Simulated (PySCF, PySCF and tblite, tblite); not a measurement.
# C₇H₆O₂: conformers and averaged spectra

Which conformers does C₇H₆O₂ (`O=C(O)c1ccccc1`) populate, and what do their averaged NMR parameters look like?

Programs: PySCF 2.14.0 with density-fitted response routines of our own, and tblite 0.8.0. All values are computed, except where a source is named. Atoms count from 0 throughout.

### 1 The molecule as given

15 atoms, charge 0, multiplicity 1; geometry from: MMFF94s geometry.

Bonds of the start (Å): C1–C3 1.48, C1–O2 1.35, C3–C4 1.41, C3–C8 1.39, C4–C5 1.40, C4–H10 1.09, C5–C6 1.40, C5–H11 1.09, C6–C7 1.40, C6–H12 1.09, C7–C8 1.40, C7–H13 1.08, C8–H14 1.09, O0–C1 1.23, O2–H9 0.97.

### 2 GFN2-xTB relaxation, conformer 1

Job settings and geometry (Å):

```
{"job": {"xc": "GFN2-xTB", "basis": "xTB", "kind": "relax"}, "charge": 0, "multiplicity": 1}
O      2.591300    -1.504400    -0.246700
C      2.050900    -0.407700    -0.123900
O      2.800300     0.706700    -0.018300
C      0.596700    -0.147500    -0.046700
C     -0.275600    -1.249800    -0.115500
C     -1.660000    -1.051400    -0.058400
C     -2.167700     0.240300     0.092400
C     -1.298600     1.334100     0.185500
C      0.081900     1.133000     0.115500
H      3.710600     0.388000    -0.082000
H      0.116000    -2.257600    -0.243200
H     -2.332600    -1.904500    -0.120200
H     -3.248800     0.391300     0.158500
H     -1.703100     2.331800     0.296900
H      0.734300     2.005700     0.184100
```

Command:

```
> OMP_NUM_THREADS=1 python ens_run.py task.json out
```

This one command runs the whole study; its stages follow in the order run.

The log of the run:

```text
step      E/eV     max force
  0    -712.11880    1.675
  1    -712.14875    1.714
  2    -712.17530    0.383
  3    -712.18781    0.368
  4    -712.19480    0.320
  5    -712.19778    0.198
  6    -712.20067    0.162
  7    -712.20218    0.120
  8    -712.20308    0.068
  9    -712.20360    0.069
 10    -712.20390    0.059
 11    -712.20404    0.031
 12    -712.20404    0.031
 13    -712.20409    0.031
 14    -712.20419    0.019
 15    -712.20423    0.020
 16    -712.20427    0.016
 17    -712.20430    0.021
 18    -712.20434    0.017
 19    -712.20436    0.016
 20    -712.20439    0.014
 21    -712.20441    0.015
 22    -712.20444    0.019
 23    -712.20447    0.017
 24    -712.20449    0.015
 25    -712.20450    0.013
 26    -712.20451    0.009
 27    -712.20452    0.009
 28    -712.20453    0.006
 29    -712.20454    0.005
 30    -712.20454    0.004
```

Gain 0.086 eV; displacement 0.03 Å root mean square.

### 3 Shieldings, conformer 1: wB97X-D/pcSseg-1 in chloroform

Job settings and geometry (Å):

```
{"job": {"xc": "wB97X-D", "basis": "pcSseg-1", "solvent": "chloroform", "kind": "nmr", "pop": true}, "charge": 0, "multiplicity": 1}
O      2.535723    -1.509213    -0.249415
C      2.036658    -0.419104    -0.115602
O      2.783877     0.693761    -0.020857
C      0.582687    -0.161669    -0.039143
C     -0.287512    -1.246922    -0.122858
C     -1.652230    -1.045086    -0.054287
C     -2.154974     0.237989     0.097717
C     -1.292345     1.319902     0.180592
C      0.074634     1.126078     0.112868
H      3.723170     0.459411    -0.077431
H      0.129247    -2.235688    -0.240944
H     -2.326618    -1.885901    -0.118845
H     -3.222278     0.395427     0.151321
H     -1.688530     2.317540     0.298718
H      0.754077     1.961463     0.176254
```

The log of the run:

```text
coarse grid: 13496 points
cycle   1  E = -420.3947690187  dE =  2.135e+00  |g| = 9.598e-01  |ddm| = 3.861e+00
cycle   2  E = -420.3107017281  dE =  8.407e-02  |g| = 1.244e+00  |ddm| = 1.799e+00
cycle   3  E = -420.5682524785  dE = -2.576e-01  |g| = 1.265e-01  |ddm| = 1.065e+00
cycle   4  E = -420.5705699133  dE = -2.317e-03  |g| = 6.708e-02  |ddm| = 1.295e-01
cycle   5  E = -420.5713364449  dE = -7.665e-04  |g| = 1.039e-02  |ddm| = 5.742e-02
cycle   6  E = -420.5713629136  dE = -2.647e-05  |g| = 3.699e-03  |ddm| = 1.576e-02
cycle   7  E = -420.5713667481  dE = -3.835e-06  |g| = 1.063e-03  |ddm| = 4.832e-03
final grid: 133104 points
cycle   8  E = -420.6455130433  dE = -1.457e-04  |g| = 3.763e-03  |ddm| = 5.740e-02
cycle   9  E = -420.6455155827  dE = -2.539e-06  |g| = 2.770e-03  |ddm| = 8.791e-03
cycle  10  E = -420.6455169914  dE = -1.409e-06  |g| = 7.570e-04  |ddm| = 2.453e-03
cycle  11  E = -420.6455171136  dE = -1.222e-07  |g| = 3.954e-04  |ddm| = 1.278e-03
cycle  12  E = -420.6455171439  dE = -3.025e-08  |g| = 7.413e-05  |ddm| = 4.263e-04
cycle  13  E = -420.6455171464  dE = -2.504e-09  |g| = 4.718e-05  |ddm| = 1.267e-04
cycle  14  E = -420.6455171472  dE = -7.570e-10  |g| = 1.024e-05  |ddm| = 9.889e-05
converged SCF energy = -420.6455171472

GIAO shielding tensors (ppm)
atom      isotropic    diamagn.    paramagn.     s11        s22        s33       span
  0 O      -55.611     404.044    -459.654   -267.569   -195.084    295.821    563.391
  1 C       12.704     245.606    -232.902    -83.641     48.300     73.452    157.093
  2 O      137.692     392.673    -254.981    -14.017    172.197    254.894    268.911
  3 C       53.466     261.288    -207.822    -45.590     43.351    162.638    208.228
  4 C       47.784     249.469    -201.685    -63.974     24.792    182.533    246.507
  5 C       51.648     254.153    -202.505    -59.941     34.487    180.397    240.338
  6 C       44.749     253.898    -209.150    -70.747     24.888    180.105    250.852
  7 C       51.856     254.000    -202.145    -59.698     35.015    180.249    239.947
  8 C       48.673     249.596    -200.923    -57.682     24.045    179.654    237.336
  9 H       24.662      27.751      -3.089     20.214     20.568     33.203     12.989
 10 H       23.130      32.164      -9.034     18.962     22.681     27.747      8.785
 11 H       23.805      29.936      -6.131     20.246     24.354     26.817      6.571
 12 H       23.690      29.546      -5.856     20.528     23.832     26.710      6.182
 13 H       23.863      30.005      -6.142     20.327     24.373     26.891      6.564
 14 H       23.190      31.747      -8.557     18.776     22.627     28.167      9.391
```

Wall time 30 s (1 thread of Arm Neoverse V1, shared host); peak memory 0.96 GiB.

In short: HOMO -9.47 eV, LUMO 0.21 eV; dipole 2.55 D.

### 4 Single-point energy, conformer 1: B3LYP/def2-SVP in chloroform

The job, as its differences from that of step 3:

```diff
@@ -1,2 +1,2 @@
-{"job": {"xc": "wB97X-D", "basis": "pcSseg-1", "solvent": "chloroform", "kind": "nmr", "pop": true}, "charge": 0, "multiplicity": 1}
+{"job": {"xc": "B3LYP", "basis": "def2-SVP", "solvent": "chloroform", "kind": "sp"}, "charge": 0, "multiplicity": 1}
 O      2.535723    -1.509213    -0.249415
```

The log of the run:

```text
coarse grid: 13496 points
cycle   1  E = -420.2544747875  dE =  1.667e+00  |g| = 9.728e-01  |ddm| = 5.190e+00
cycle   2  E = -419.8866082910  dE =  3.679e-01  |g| = 1.694e+00  |ddm| = 2.890e+00
cycle   3  E = -420.4208677088  dE = -5.343e-01  |g| = 2.949e-01  |ddm| = 2.058e+00
cycle   4  E = -420.4375791666  dE = -1.671e-02  |g| = 8.297e-02  |ddm| = 3.452e-01
cycle   5  E = -420.4386995260  dE = -1.120e-03  |g| = 2.537e-02  |ddm| = 8.065e-02
cycle   6  E = -420.4388532034  dE = -1.537e-04  |g| = 5.410e-03  |ddm| = 3.239e-02
cycle   7  E = -420.4388589809  dE = -5.778e-06  |g| = 2.180e-03  |ddm| = 7.398e-03
final grid: 133104 points
cycle   8  E = -420.5282948617  dE = -3.906e-05  |g| = 5.762e-03  |ddm| = 6.086e-02
cycle   9  E = -420.5282817221  dE =  1.314e-05  |g| = 9.488e-03  |ddm| = 1.739e-02
cycle  10  E = -420.5283032163  dE = -2.149e-05  |g| = 1.512e-03  |ddm| = 1.095e-02
cycle  11  E = -420.5283037019  dE = -4.856e-07  |g| = 2.904e-04  |ddm| = 1.610e-03
cycle  12  E = -420.5283037143  dE = -1.235e-08  |g| = 1.442e-04  |ddm| = 3.795e-04
cycle  13  E = -420.5283037189  dE = -4.667e-09  |g| = 3.004e-05  |ddm| = 1.721e-04
cycle  14  E = -420.5283037191  dE = -2.130e-10  |g| = 7.414e-06  |ddm| = 4.490e-05
converged SCF energy = -420.5283037191
```

Run time: 8.4 s. Hardware: 1 thread of Arm Neoverse V1, shared host; peak memory 0.74 GiB.

This run: HOMO -7.30 eV, LUMO -1.46 eV; dipole 2.32 D.

### 5 Couplings, conformer 1: B3LYP/6-31G*+pcJ-1

The job, as its differences from that of step 4:

```diff
@@ -1,2 +1,2 @@
-{"job": {"xc": "B3LYP", "basis": "def2-SVP", "solvent": "chloroform", "kind": "sp"}, "charge": 0, "multiplicity": 1}
+{"job": {"xc": "B3LYP", "basis": {"default": "6-31G*", "H": "pcJ-1"}, "nuclei": ["H", "F", "P", "Si", "B"], "kind": "j"}, "charge": 0, "multiplicity": 1}
 O      2.535723    -1.509213    -0.249415
```

The log of the run:

```text
coarse grid: 13496 points
cycle   1  E = -420.7061137918  dE =  1.768e+00  |g| = 9.981e-01  |ddm| = 4.051e+00
cycle   2  E = -420.2615323863  dE =  4.446e-01  |g| = 1.809e+00  |ddm| = 2.511e+00
cycle   3  E = -420.8745749207  dE = -6.130e-01  |g| = 3.781e-01  |ddm| = 1.852e+00
cycle   4  E = -420.9027850385  dE = -2.821e-02  |g| = 9.145e-02  |ddm| = 3.871e-01
cycle   5  E = -420.9041171558  dE = -1.332e-03  |g| = 3.229e-02  |ddm| = 8.576e-02
cycle   6  E = -420.9043647443  dE = -2.476e-04  |g| = 7.919e-03  |ddm| = 3.734e-02
cycle   7  E = -420.9043785841  dE = -1.384e-05  |g| = 3.404e-03  |ddm| = 1.057e-02
cycle   8  E = -420.9043816725  dE = -3.088e-06  |g| = 7.369e-04  |ddm| = 3.691e-03
final grid: 133104 points
cycle   9  E = -420.8278491822  dE = -3.582e-05  |g| = 6.018e-03  |ddm| = 3.836e-02
cycle  10  E = -420.8278423213  dE =  6.861e-06  |g| = 8.233e-03  |ddm| = 1.404e-02
cycle  11  E = -420.8278579494  dE = -1.563e-05  |g| = 2.310e-03  |ddm| = 9.014e-03
cycle  12  E = -420.8278590086  dE = -1.059e-06  |g| = 2.994e-04  |ddm| = 2.123e-03
cycle  13  E = -420.8278590234  dE = -1.481e-08  |g| = 1.357e-04  |ddm| = 3.893e-04
cycle  14  E = -420.8278590273  dE = -3.874e-09  |g| = 4.543e-05  |ddm| = 1.652e-04
cycle  15  E = -420.8278590278  dE = -5.097e-10  |g| = 1.546e-05  |ddm| = 5.584e-05
converged SCF energy = -420.8278590278

Indirect spin-spin couplings (Hz)
  i      j    bonds     total        FC       PSO       DSO        SD
  9 H   10 H    5     -0.385     0.086     0.971    -1.441         -
  9 H   11 H    6     -0.220     0.192     0.825    -1.238         -
  9 H   12 H    7     -0.378     0.035     0.806    -1.219         -
  9 H   13 H    6     -0.409    -0.005     0.871    -1.275         -
  9 H   14 H    5     -0.599    -0.009     1.336    -1.926         -
 10 H   11 H    3      9.008     9.176     0.160    -0.328         -
 10 H   12 H    4      0.537     1.174     1.176    -1.813         -
 10 H   14 H    4      1.013     1.689     1.221    -1.897         -
 11 H   12 H    3      8.394     8.606     0.221    -0.433         -
 11 H   13 H    4      0.424     1.084     1.213    -1.873         -
 12 H   13 H    3      8.429     8.642     0.213    -0.425         -
 12 H   14 H    4      0.447     1.078     1.168    -1.799         -
 13 H   14 H    3      8.974     9.123     0.124    -0.274         -
```

Run time: 22 s. Hardware: 1 thread of Arm Neoverse V1, shared host; peak memory 1 GiB.

In short: HOMO -7.12 eV, LUMO -1.25 eV; dipole 1.93 D.

### 6 The ensemble: properties at wB97X-D/pcSseg-1 in chloroform

Job settings and geometry (Å):

```
{"job": {"study": "conf", "smiles": "O=C(O)c1ccccc1", "search": {"seed": 3695, "n_embed": 90, "ff_keep": 18, "window": 4.0, "nmax": 10, "temps": [100, 250, 273.15, 298.15, 350], "t_ref": 298.15, "order": 0.0005, "w0": 50.0}, "level": {"nmr": {"xc": "wB97X-D", "basis": "pcSseg-1", "solvent": "chloroform"}, "sp": {"xc": "B3LYP", "basis": "def2-SVP", "solvent": "chloroform"}, "j": {"xc": "B3LYP", "basis": {"default": "6-31G*", "H": "pcJ-1"}, "nuclei": ["H", "F", "P", "Si", "B"]}}, "kind": "conf"}, "charge": 0, "multiplicity": 1}
O      2.535723    -1.509213    -0.249415
C      2.036658    -0.419104    -0.115602
O      2.783877     0.693761    -0.020857
C      0.582687    -0.161669    -0.039143
C     -0.287512    -1.246922    -0.122858
C     -1.652230    -1.045086    -0.054287
C     -2.154974     0.237989     0.097717
C     -1.292345     1.319902     0.180592
C      0.074634     1.126078     0.112868
H      3.723170     0.459411    -0.077431
H      0.129247    -2.235688    -0.240944
H     -2.326618    -1.885901    -0.118845
H     -3.222278     0.395427     0.151321
H     -1.688530     2.317540     0.298718
H      0.754077     1.961463     0.176254
```

The log of the run:

```text
conformer  sym    E(xTB)   E(DFT)   G(298.15 K)  weight  dipole/D
    1     Cs      0.000    0.000    0.000   1.0000    2.321

mean shielding (ppm) by class
class atoms           100 K      250 K   273.15 K   298.15 K      350 K
  0 O  0            -55.611    -55.611    -55.611    -55.611    -55.611
  1 C  1             12.704     12.704     12.704     12.704     12.704
  2 O  2            137.692    137.692    137.692    137.692    137.692
  3 C  3             53.466     53.466     53.466     53.466     53.466
  4 C  4,8           48.228     48.228     48.228     48.228     48.228
  5 C  5,7           51.752     51.752     51.752     51.752     51.752
  6 C  6             44.749     44.749     44.749     44.749     44.749
  7 H  9             24.662     24.662     24.662     24.662     24.662
  8 H  10,14          23.16      23.16      23.16      23.16      23.16
  9 H  11,13         23.834     23.834     23.834     23.834     23.834
 10 H  12             23.69      23.69      23.69      23.69      23.69
```

The search (ETKDG, MMFF94s, GFN2-xTB) embedded 90 structures, kept 1 distinct ones after the force field and 1 after xTB; 1 was carried on (window 4.0 kcal/mol at the search's own energies). Energies: B3LYP/def2-SVP in chloroform with D3(BJ).

Conformer by conformer (298 K):

```csv
no.,group,mirror pair,ΔE xTB,ΔE DFT,ΔG,weight (%),μ (D),O0–C1–O2–H9 (°),O2–C1–C3–C4 (°),"A, B, C (GHz)"
1,Cs,no,0.00,0.00,0.00,100.0,2.32,0,-180,"3.93, 1.24, 0.94"
```

Energies in kcal/mol. ΔG holds xTB vibrations and rotation, symmetry numbers and mirror pairs.

Shifts against references run at the same level (¹³C TMS 187.7, ¹H TMS 31.81 ppm of shielding), by class of atoms, at 298 K:

```csv
atoms,environment,average
C1,carboxylic acid carbon,175.0
C6,aromatic CH,143.0
"C4, C8",aromatic CH,139.5
"C5, C7",aromatic CH,136.0
C3,substituted aromatic carbon,134.3
"H10, H14",hydrogen on an aromatic CH,8.65
H12,hydrogen on an aromatic CH,8.12
"H11, H13",hydrogen on an aromatic CH,7.98
H9,hydrogen on an acid hydroxyl oxygen,7.15
O0,carbonyl oxygen,-55.6 (σ)
O2,acid hydroxyl oxygen,137.7 (σ)
```

Couplings (Hz, B3LYP/6-31G*+pcJ-1; one pair named for each class), from conformers that hold 100 % of the weight:

```csv
pair,bonds,average
H10–H11,3,9.0
H11–H12,3,8.4
H10–H14,4,1.0
```

Effective distances for nuclear Overhauser effects, ⟨r⁻⁶⟩^(−1/6) over all pairs of two classes (Å): H11···H12 2.46; H10···H11 2.77; H9···H10 3.65.

### 7 Shieldings, conformer 1: HF/pcSseg-1

The job, as its differences from that of step 5:

```diff
@@ -1,2 +1,2 @@
-{"job": {"xc": "B3LYP", "basis": {"default": "6-31G*", "H": "pcJ-1"}, "nuclei": ["H", "F", "P", "Si", "B"], "kind": "j"}, "charge": 0, "multiplicity": 1}
+{"job": {"xc": "HF", "basis": "pcSseg-1", "grid": 3, "kind": "nmr", "pop": false}, "charge": 0, "multiplicity": 1}
 O      2.535723    -1.509213    -0.249415
```

The log of the run:

```text
final grid: 185840 points
cycle   1  E = -418.0646546572  dE =  2.807e+00  |g| = 8.863e-01  |ddm| = 3.781e+00
cycle   2  E = -418.1941844656  dE = -1.295e-01  |g| = 5.986e-01  |ddm| = 1.248e+00
cycle   3  E = -418.2563903537  dE = -6.221e-02  |g| = 1.059e-01  |ddm| = 5.860e-01
cycle   4  E = -418.2595586516  dE = -3.168e-03  |g| = 4.085e-02  |ddm| = 1.740e-01
cycle   5  E = -418.2599599452  dE = -4.013e-04  |g| = 9.181e-03  |ddm| = 5.042e-02
cycle   6  E = -418.2600042501  dE = -4.430e-05  |g| = 4.128e-03  |ddm| = 1.681e-02
cycle   7  E = -418.2600170210  dE = -1.277e-05  |g| = 1.567e-03  |ddm| = 1.117e-02
cycle   8  E = -418.2600187333  dE = -1.712e-06  |g| = 5.388e-04  |ddm| = 4.094e-03
cycle   9  E = -418.2600189065  dE = -1.731e-07  |g| = 1.690e-04  |ddm| = 1.396e-03
cycle  10  E = -418.2600189194  dE = -1.292e-08  |g| = 5.714e-05  |ddm| = 2.740e-04
cycle  11  E = -418.2600189217  dE = -2.340e-09  |g| = 2.010e-05  |ddm| = 1.262e-04
cycle  12  E = -418.2600189221  dE = -3.927e-10  |g| = 1.005e-05  |ddm| = 4.330e-05
converged SCF energy = -418.2600189221

GIAO shielding tensors (ppm)
atom      isotropic    diamagn.    paramagn.     s11        s22        s33       span
  0 O      -60.078     401.386    -461.465   -294.588   -200.615    314.969    609.557
  1 C       18.445     242.929    -224.485    -92.950     59.204     89.080    182.030
  2 O      167.092     392.885    -225.793     28.041    188.872    284.363    256.321
  3 C       61.116     260.253    -199.136    -43.911     53.496    173.764    217.674
  4 C       49.832     249.668    -199.836    -69.443     28.251    190.689    260.132
  5 C       59.968     255.299    -195.332    -56.487     48.471    187.918    244.405
  6 C       49.283     254.658    -205.375    -73.499     34.227    187.120    260.619
  7 C       60.641     254.930    -194.289    -55.401     49.592    187.732    243.132
  8 C       51.920     250.006    -198.086    -62.355     29.931    188.184    250.540
  9 H       25.428      28.206      -2.777     19.923     21.115     35.247     15.324
 10 H       23.136      31.773      -8.638     18.343     23.126     27.939      9.596
 11 H       24.330      30.411      -6.081     20.195     25.591     27.203      7.009
 12 H       24.110      29.880      -5.770     20.480     24.800     27.052      6.572
 13 H       24.422      30.474      -6.052     20.282     25.676     27.307      7.026
 14 H       23.425      31.479      -8.054     18.535     23.213     28.528      9.993
```

It took 12 s on 1 thread of Arm Neoverse V1, shared host; peak memory 1 GiB.

Key values: HOMO -9.62 eV, LUMO 2.11 eV; dipole 2.37 D.

### 8 The ensemble: properties at HF/pcSseg-1

Job settings and geometry (Å):

```
{"job": {"study": "conf", "smiles": "O=C(O)c1ccccc1", "search": {"seed": 3695, "n_embed": 90, "ff_keep": 18, "window": 4.0, "nmax": 10, "temps": [100, 250, 273.15, 298.15, 350], "t_ref": 298.15, "order": 0.0005, "w0": 50.0}, "level": {"nmr": {"xc": "HF", "basis": "pcSseg-1", "grid": 3}, "change": "HF/pcSseg-1; grid level 3", "top": 4}, "kind": "conf"}, "charge": 0, "multiplicity": 1}
O      2.535723    -1.509213    -0.249415
C      2.036658    -0.419104    -0.115602
O      2.783877     0.693761    -0.020857
C      0.582687    -0.161669    -0.039143
C     -0.287512    -1.246922    -0.122858
C     -1.652230    -1.045086    -0.054287
C     -2.154974     0.237989     0.097717
C     -1.292345     1.319902     0.180592
C      0.074634     1.126078     0.112868
H      3.723170     0.459411    -0.077431
H      0.129247    -2.235688    -0.240944
H     -2.326618    -1.885901    -0.118845
H     -3.222278     0.395427     0.151321
H     -1.688530     2.317540     0.298718
H      0.754077     1.961463     0.176254
```

The log of the run:

```text
conformer  sym    E(xTB)   E(DFT)   G(298.15 K)  weight  dipole/D
    1     Cs      0.000    0.000    0.000   1.0000    2.365

mean shielding (ppm) by class
class atoms           100 K      250 K   273.15 K   298.15 K      350 K
  0 O  0            -60.078    -60.078    -60.078    -60.078    -60.078
  1 C  1             18.445     18.445     18.445     18.445     18.445
  2 O  2            167.092    167.092    167.092    167.092    167.092
  3 C  3             61.116     61.116     61.116     61.116     61.116
  4 C  4,8           50.876     50.876     50.876     50.876     50.876
  5 C  5,7           60.304     60.304     60.304     60.304     60.304
  6 C  6             49.283     49.283     49.283     49.283     49.283
  7 H  9             25.428     25.428     25.428     25.428     25.428
  8 H  10,14          23.28      23.28      23.28      23.28      23.28
  9 H  11,13         24.376     24.376     24.376     24.376     24.376
 10 H  12             24.11      24.11      24.11      24.11      24.11
```

Against the first level, at 298 K (shieldings, ppm; largest changes first):

```csv
atoms,wB97X-D/pcSseg-1 in chloroform,HF/pcSseg-1,change
O2,137.7,167.1,+29.4
"C5, C7",51.8,60.3,+8.6
C3,53.5,61.1,+7.6
C1,12.7,18.4,+5.7
C6,44.7,49.3,+4.5
O0,-55.6,-60.1,-4.5
"C4, C8",48.2,50.9,+2.6
H9,24.66,25.43,+0.77
"H11, H13",23.83,24.38,+0.54
H12,23.69,24.11,+0.42
```

Weights: from B3LYP/def2-SVP in chloroform energies 1: 100 %; from HF/pcSseg-1 energies 1: 100 % (with a dispersion term where the level has one and the same thermal terms, so they don't follow from the SCF energies alone).

### 9 Outcome

```
                                            quantity                                                 value
                                          conformers  1; the first in weight is no. 1 (Cs), 100 % at 298 K
                             root-mean-square dipole                                                2.32 D
averaged ¹³C shifts (wB97X-D/pcSseg-1 in chloroform)                 175.0, 143.0, 139.5, 136.0, 134.3 ppm
 averaged ¹H shifts (wB97X-D/pcSseg-1 in chloroform)                            8.65, 8.12, 7.98, 7.15 ppm
```

**Reading.** The search found one conformer in the window, so the averages are its own values. Protons on O, N, S or Se exchange and bind to solvent, so their values hold for the lone molecule only. Between wB97X-D/pcSseg-1 in chloroform and HF/pcSseg-1, O2 changes most, by 29.4 ppm of raw shielding.
